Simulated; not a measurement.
# NbRu3: a trial structure relaxed, part 2 of 2

Where does NbRu3 go from the start given, TiAl3 (D0_22) type (I4/mmm, No. 139)?

DFT PBE, scalar-relativistic, plane waves, PAW.

## (4) Changing settings: basis.precision f64, eigensolver.kind davidson, n_extra_bands 32, dr2_threshold 1.0e-06

Input file input.yaml:

```yaml
crystal:
  lattice:
    - [-1.9412225904, 1.9412225904, 3.9302140747]
    - [1.9412225904, -1.9412225904, 3.9302140747]
    - [1.9412225904, 1.9412225904, -3.9302140747]
  atoms:
    - { symbol: Nb, position: [0.0, 0.0, 0.0] }
    - { symbol: Ru, position: [0.5, 0.5, 0.0] }
    - { symbol: Ru, position: [0.25, 0.75, 0.5] }
    - { symbol: Ru, position: [0.75, 0.25, 0.5] }
basis:
  ecutwfc: 420
  precision: f64
kpoints:
  mp_grid: { grid: [18, 18, 18] }
hamiltonian:
  xc: pbe
scf:
  occupations: { method: gaussian, width: 0.1 }
  eigensolver: { kind: davidson }
  n_extra_bands: 32
  convergence: { dr2_threshold: 1.0e-06 }
output:
  forces: true
  eigenvalues: true
  stress: true
```

The run is started by

```console
$ dft run input.yaml --threads 1 --pin off --max-ram 2560MiB --backend cpu --events-out ev --progress --plain --runs-dir out
```

Standard output, cut to the lines that bear on the results:

```text
Warning: scf.convergence.dr2_threshold = 1e-6 eV is looser than this run's default, which is 1e-7 eV or tighter. The error in the forces grows as the threshold's square root, so leave the key out unless less accurate forces are enough
Warning: output.stress: scf.convergence.dr2_threshold = 1e-6 eV is looser than the 4e-10 eV advised for a printed stress (1e-10 eV for each atom of the cell: 4). What an SCF threshold leaves in a stress goes as its square root, and in the free energy as the threshold itself, and one [...]
Warning: RAYON_NUM_THREADS=1 ignored (pool sized by the plan → 1); use --threads N
scf.n_extra_bands = 32 over 31 filled bands (N_el = 61.0): the run solves 63 bands
[...]
Pseudopotentials: kind: paw
Pseudopotential: Nb, paw, valence charge 13, recommended cutoff 420 eV (normal), Nb.paw
Pseudopotential: Ru, paw, valence charge 16, recommended cutoff 420 eV (normal), Ru.paw
Functional definition: PBE
[...]
Crystal: 4 atoms, lattice volume = 59.242 Å³
Basis set: ecut = 420 eV, 1145 PW (Γ), exchange–correlation on 72×72×72 points (8 copies of the dense FFT grid, shifted against one another)
[...]
k-points: 480 of 5832
[...]
SCF iter   1: F=—  HF=-22188.678684 eV  |F-HF|=—  |Δ(HF+E_count)|=         —  Δρ=7.10e-3  dr2=2.85e-2  ethr=1.77e-3  ⟨swp⟩=11.0  Hψ=139458  notcnv=0
[...]
SCF iter   6: F=-22188.675811 eV  HF=-22188.675811 eV  |F-HF|=2.42e-9  |Δ(HF+E_count)|=   3.71e-8  Δρ=4.48e-6  dr2=9.11e-9  ethr=2.13e-10  ⟨swp⟩=3.0  Hψ=51713  notcnv=0  defer=6
the search or the solves at the SCF's close seem to have found levels that the self-consistency loop had missed (the run counts 2). By its estimate they hold under 1e-12 electrons; where the run keeps them, the occupations were computed again with them
[...]
SCF converged after 6 iterations
Free energy (F): -22188.675811 eV
[...]
E sigma→0 (E₀):  -22188.665956 eV
Entropy (-TS):   -0.019709 eV (-4.927 meV/atom)
Fermi energy:    21.362096 eV
[...]
--- Forces (eV/Å), atoms counted from 1 ---
  atom   1  Nb    -0.00000000     0.00000000     0.00000000
  atom   2  Ru     0.00000000     0.00000000    -0.00000000
  atom   3  Ru    -0.00000000     0.00000000     0.00000000
  atom   4  Ru     0.00000000    -0.00000000     0.00000000
[...]
--- Stress (GPa, compression-positive) ---
        0.019012       0.000000      -0.000000
        0.000000       0.019012      -0.000000
        0.000000      -0.000000      -0.006130
  P = ⅓ Tr σ = 0.0106 GPa (0.106 kbar)
--- Band table (eV; the first three rows and the last of 480) ---
[...]
```

It took 2.6 min on 1 thread of Arm Neoverse V1, shared host; peak memory 1.1 GiB.

```
    run     ending  energy change  pressure (GPa)  gap (eV)  force (eV/Å)  cycles     time
 step 3  converged              0             0.0      0.00          0.00       -  5.4 min
variant  converged   0.0 meV/atom             0.0      0.00          0.00       6  2.6 min
```

Same state: the changed arithmetic precision, solver, band count and convergence setting leaves the energy within 0.5 meV/atom.

## (5) Results

The summary covers parts 1 to 2. Changes of volume or cell count from the first structure of part 1.

Formation energies count from the elements, computed with the same settings in runs not shown here.

```
                          quantity                                                                      value
               cell (conventional)  a = 3.882 Å, b = 3.882 Å, c = 7.860 Å, α = 90.00°, β = 90.00°, γ = 90.00°
                       space group                                                           I4/mmm (No. 139)
                            volume                                                              14.81 Å³/atom
                   gap on the mesh                                                               none (metal)
formation energy from the elements                                                             -0.078 eV/atom
```

**Reading.** The space group stayed I4/mmm, and from the first guess the volume went from 14.71 to 14.81 Å³/atom. With -0.08 eV/atom it lies under the elements, which doesn't yet make it stable against other compounds of them.
